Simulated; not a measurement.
# SnO: the cost of one run

Program: an electronic-structure code. Level of theory: DFT PBE+D3(BJ), scalar-relativistic, plane waves, PAW. These are calculated values, not measurements.

2 further runs of the same task are left out: 1 that didn't finish, 1 set aside as unsound or not needed.

### Step 1. The structure to begin with

It takes space group P-1 (No. 2, triclinic). Conventional cell: a = 3.376 Å, b = 3.940 Å, c = 22.827 Å, α = 90.00°, β = 90.00°, γ = 90.00°. Around Sn (site symmetry 1) lie 3 O at 2.14 to 2.17 Å. O (site symmetry 1) is surrounded by 3 Sn at 2.14 to 2.17 Å.

As a file:

```cif
data_structure
_symmetry_space_group_name_H-M 'P-1'
_symmetry_Int_Tables_number 2
_cell_length_a 3.3763
_cell_length_b 3.9397
_cell_length_c 22.8268
_cell_angle_alpha 90.000
_cell_angle_beta 90.000
_cell_angle_gamma 90.000
_cell_volume 303.63
loop_
_atom_site_label
_atom_site_type_symbol
_atom_site_symmetry_multiplicity
_atom_site_Wyckoff_symbol
_atom_site_fract_x
_atom_site_fract_y
_atom_site_fract_z
_atom_site_occupancy
Sn1 Sn 2 i 0.66667 0.50000 0.59638 1
Sn2 Sn 2 i 0.16667 0.00000 0.71306 1
O1 O 2 i 0.16667 0.19790 0.62556 1
O2 O 2 i 0.66667 0.69790 0.68387 1
```

This is the geometry of the first run shown, built on a cell relaxed beforehand with the same method.

### Step 2. What is varied

Atoms count from 1 in the order of the input.

The upper layer of a bilayer is slid over the lower one; relaxed at each slide: nothing; the origin of the map has Sn6 above Sn1; the distance between the facing planes is held at 4.40 Å.

First coordinate, slide of the upper layer along the first cell vector, from Sn6 above Sn1: 6 values from 0.000 to 0.833, periodic. Second coordinate, slide of the upper layer along the second cell vector, from Sn6 above Sn1: 6 values from 0.000 to 0.833, periodic.

Nothing else is relaxed. Points are written as (first, second).

The two vectors of the plane (Å): (3.940, 0.000, 0.000); (0.000, 3.376, 0.000).

### Step 3. The run at (0/6, 2/6) of the map's two axes

The cell repeats along c, and a dipole correction in the vacuum removes the field between the copies.

File input.yaml:

```yaml
crystal:
  lattice:
    - [3.9397257363, 0.0, 0.0]
    - [0.0, 3.3762903393, 0.0]
    - [0.0, 0.0, 22.826812096]
  atoms:
    - { symbol: Sn, position: [0.1289479772, 0.25, 0.3138154385] }
    - { symbol: Sn, position: [0.6289479772, 0.75, 0.1971365945] }
    - { symbol: O, position: [0.4310520228, 0.75, 0.2846288094] }
    - { symbol: O, position: [-0.0689479772, 0.25, 0.2263232236] }
    - { symbol: Sn, position: [0.6289479772, 1.0833333333, 0.6232500638] }
    - { symbol: Sn, position: [0.1289479772, 0.5833333333, 0.5065712198] }
    - { symbol: O, position: [0.3268439316, 0.5833333333, 0.5940634347] }
    - { symbol: O, position: [0.8268439316, 1.0833333333, 0.535757849] }
basis:
  ecutwfc: 420
kpoints:
  mp_grid: { grid: [7, 8, 1] }
hamiltonian:
  xc: pbe
  pseudopotentials: { kind: paw, paw: { folder: soft_1 } }
  dispersion: d3bj
scf:
  occupations: { method: gaussian, width: 0.05 }
output:
  forces: true
  eigenvalues: true
efield:
  axis: 3
  dipole_correction: true
  ramp_width: 0.04
```

The run is started by

```
dft run input.yaml --threads 2 --pin off --max-ram 6144MiB --backend cpu --events-out ev --progress --plain --runs-dir out
```

What time and memory should one allow on 2 threads of Intel Xeon 6975P-C (Granite Rapids), shared host?

About 11 s, with a peak of 0.71 GiB.
